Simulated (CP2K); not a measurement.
# PM3 run of C3H9In (trimethylindium (TMIn))

Aim: the vertical ionisation energy of C3H9In (trimethylindium (TMIn)) at PM3, from 2 runs. 

The results are computed with CP2K 2026.2.

2 further runs of the same task are left out: 2 set aside as unsound or not needed.

## Step 1: Starting point

C3H9In has 13 atoms, charge 0, and is taken as a singlet. As SMILES, `[CH3][In]([CH3])[CH3]`. The coordinates come from a PBE0-D4/def2-TZVP relaxation.

Bond lengths: C1–In2 2.164 Å, In2–C3 2.164 Å, In2–C4 2.164 Å, C1–H5 1.091 Å, C1–H6 1.094 Å, C1–H7 1.091 Å, C3–H8 1.091 Å, C3–H9 1.091 Å, C3–H10 1.094 Å, C4–H11 1.091 Å, C4–H12 1.094 Å, C4–H13 1.091 Å. Some angles: C1–In2–C3 120.0°, C1–In2–C4 120.1°, C3–In2–C4 119.9°, In2–C1–H5 111.3°, In2–C1–H6 109.3°, In2–C1–H7 111.3°, In2–C3–H8 111.3°, In2–C3–H9 111.4°, In2–C3–H10 109.2°, In2–C4–H11 111.4°.

## Step 2: The energy at PM3

The input, qs.inp:

```
&FORCE_EVAL
  METHOD Quickstep
  &DFT
    # Quickstep
    &QS
      METHOD PM3
      EPS_DEFAULT 1.0E-10
      &SE
        &COULOMB
          CUTOFF [angstrom] 50
          RC_RANGE [angstrom] 0
        &END COULOMB
        &EXCHANGE
          CUTOFF [angstrom] 50
          RC_RANGE [angstrom] 0
        &END EXCHANGE
      &END SE
    &END QS
    # cluster boundary conditions
    &POISSON
      PERIODIC NONE
      POISSON_SOLVER ANALYTIC
    &END POISSON
    # SCF settings
    &SCF
      SCF_GUESS ATOMIC
      EPS_SCF 1.0E-07
      MAX_SCF 80
      &DIAGONALIZATION
        ALGORITHM STANDARD
      &END DIAGONALIZATION
      &MIXING
        METHOD DIRECT_P_MIXING
        ALPHA 0.4
      &END MIXING
    &END SCF
    &PRINT
      &MOMENTS
        PERIODIC F
        REFERENCE COM
        MAX_MOMENT 1
      &END MOMENTS
      &MO ON
        ENERGIES T
        OCCUPATION_NUMBERS T
        NDIGITS 6
        &EACH
          QS_SCF 0
        &END EACH
        ADD_LAST NUMERIC
      &END MO
      &HIRSHFELD OFF
      &END HIRSHFELD
    &END PRINT
  &END DFT
  &SUBSYS
    # box in angstrom
    &CELL
      ABC 14.3 15.3 14.2
      PERIODIC NONE
    &END CELL
    &COORD
      C     -0.506200     1.897900    -0.902800
      In     0.007900    -0.003300    -0.006900
      C      1.475300    -0.088600     1.581000
      C     -0.956600    -1.818200    -0.683200
      H      0.329400     2.598000    -0.853700
      H     -1.344900     2.339400    -0.357000
      H     -0.811500     1.777000    -1.943300
      H      1.276400    -0.918200     2.261200
      H      1.500700     0.842500     2.149300
      H      2.467200    -0.242700     1.146600
      H     -1.254700    -1.743900    -1.730100
      H     -1.858700    -1.990800    -0.089300
      H     -0.304000    -2.683700    -0.557100
    &END COORD
    &TOPOLOGY
      &CENTER_COORDINATES
      &END CENTER_COORDINATES
    &END TOPOLOGY
  &END SUBSYS
&END FORCE_EVAL

&GLOBAL
  PROJECT qs
  RUN_TYPE ENERGY
  PRINT_LEVEL MEDIUM
&END GLOBAL
```

On the command line:

```
$ OMP_NUM_THREADS=1 cp2k.psmp -i qs.inp -o qs.out
```

Standard output:

```text
CP2K| version string:                                       CP2K version 2026.2
[...]
 GLOBAL| Method name                                                        CP2K
[...]
 GLOBAL| Run type                                                         ENERGY
[...]
                             - Atoms:                                         13
[...]
                             - Spherical basis functions:                     25
[...]
 Number of electrons:                                                         24
[...]
     1 P_Mix/Diag. 0.40E+00    0.0     0.80463228       -13.3666178888 -1.34E+01
[...]
    17 DIIS/Diag.  0.30E-07    0.0     0.00000002       -20.1569174287 -9.59E-14
  *** SCF run converged in    17 steps ***
  Core-core repulsion energy [eV]:                           1240.66700897227179
  Core Hamiltonian energy [eV]:                              -784.36135719796778
  Two-electron integral energy [eV]:                        -2009.60653858176988
  Electronic energy [eV]:                                   -1789.16462648885249
  Total energy [eV]:                                         -548.49761751658093
  Atomic reference energy [eV]:                               548.40548582627957
  Heat of formation [kcal/mol]:                                -2.12460741935903
[...]
 SE_DIPOLE| Moment [Debye]          0.05114158      -0.00666825      -0.05251303
 SE_DIPOLE| Derivative [a.u.]       0.00000000       0.00000000       0.00000000
 ENERGY| Total FORCE_EVAL ( QS ) energy [hartree]            -20.156917428674845
[...]
```

Run time: 0.22 s. Hardware: 1 thread of Arm Neoverse V2, shared host.

## Step 3: The doublet cation

The input, job.inp:

```
&GLOBAL
  PROJECT_NAME job
  RUN_TYPE ENERGY
  PRINT_LEVEL MEDIUM
&END GLOBAL
&FORCE_EVAL
  METHOD Quickstep
  &DFT
    CHARGE 1
    MULTIPLICITY 2
    UNRESTRICTED_KOHN_SHAM T
    # Quickstep
    &QS
      METHOD PM3
      EPS_DEFAULT 1.0E-10
      &SE
        &COULOMB
          CUTOFF [angstrom] 50
          RC_RANGE [angstrom] 0
        &END COULOMB
        &EXCHANGE
          CUTOFF [angstrom] 50
          RC_RANGE [angstrom] 0
        &END EXCHANGE
      &END SE
    &END QS
    &POISSON
      PERIODIC NONE
      POISSON_SOLVER ANALYTIC
    &END POISSON
    &SCF
      SCF_GUESS ATOMIC
      EPS_SCF 1.0E-07
      MAX_SCF 80
      &DIAGONALIZATION
        ALGORITHM STANDARD
      &END DIAGONALIZATION
      &MIXING
        METHOD DIRECT_P_MIXING
        ALPHA 0.4
      &END MIXING
    &END SCF
    # extra output
    &PRINT
      &MOMENTS
        PERIODIC F
        REFERENCE COM
        MAX_MOMENT 1
      &END MOMENTS
      &MO ON
        ENERGIES T
        OCCUPATION_NUMBERS T
        NDIGITS 6
        &EACH
          QS_SCF 0
        &END EACH
        ADD_LAST NUMERIC
      &END MO
      &HIRSHFELD OFF
      &END HIRSHFELD
    &END PRINT
  &END DFT
  &SUBSYS
    # vacuum box
    &CELL
      ABC [angstrom] 14.3 15.3 14.2
      PERIODIC NONE
    &END CELL
    &COORD
      C     -0.506200     1.897900    -0.902800
      In     0.007900    -0.003300    -0.006900
      C      1.475300    -0.088600     1.581000
      C     -0.956600    -1.818200    -0.683200
      H      0.329400     2.598000    -0.853700
      H     -1.344900     2.339400    -0.357000
      H     -0.811500     1.777000    -1.943300
      H      1.276400    -0.918200     2.261200
      H      1.500700     0.842500     2.149300
      H      2.467200    -0.242700     1.146600
      H     -1.254700    -1.743900    -1.730100
      H     -1.858700    -1.990800    -0.089300
      H     -0.304000    -2.683700    -0.557100
    &END COORD
    &TOPOLOGY
      &CENTER_COORDINATES
      &END CENTER_COORDINATES
    &END TOPOLOGY
  &END SUBSYS
&END FORCE_EVAL
```

On the command line:

```
$ OMP_NUM_THREADS=1 cp2k.psmp job.inp > job.out
```

Standard output:

```text
CP2K| version string:                                       CP2K version 2026.2
[...]
 GLOBAL| Method name                                                        CP2K
[...]
 GLOBAL| Run type                                                         ENERGY
[...]
                             - Atoms:                                         13
[...]
                             - Spherical basis functions:                     25
[...]
 Number of electrons:                                                         12
[...]
     1 P_Mix/Diag. 0.40E+00    0.0     0.40276971       -13.0191440451 -1.30E+01
[...]
    50 DIIS/Diag.  0.94E-07    0.0     0.00000010       -19.7909543326 -2.74E-13
  *** SCF run converged in    50 steps ***
  Core-core repulsion energy [eV]:                           1240.66700897227179
  Core Hamiltonian energy [eV]:                              -761.70129875315911
  Two-electron integral energy [eV]:                        -2035.00993089955341
  Electronic energy [eV]:                                   -1779.20626420293593
  Total energy [eV]:                                         -538.53925523066403
  Atomic reference energy [eV]:                               548.40548582627957
  Heat of formation [kcal/mol]:                               227.52070059716047
[...]
 SE_DIPOLE| Moment [Debye]          1.05787974      -0.06381837       1.04252016
 SE_DIPOLE| Derivative [a.u.]       0.00000000       0.00000000       0.00000000
 ENERGY| Total FORCE_EVAL ( QS ) energy [hartree]            -19.790954332552577
[...]
```

Run time: 0.28 s. Hardware: 1 thread of Arm Neoverse V2, shared host.

## Step 4: What came out

Level: PM3.

```
                                          quantity           value
                      singlet C3H9In: total energy    -20.15692 Eh
                     singlet C3H9In: dipole moment          0.07 D
                       singlet C3H9In: HOMO energy       -10.37 eV
                 singlet C3H9In: heat of formation   -2.1 kcal/mol
                      doublet cation: total energy    -19.79095 Eh
doublet cation: HOMO energy (highest over α and β)       -14.96 eV
                 doublet cation: heat of formation  227.5 kcal/mol
vertical ionisation energy (to the doublet cation)        9.958 eV
```

In words: The vertical ionisation energy comes to 9.96 eV (230 kcal/mol).
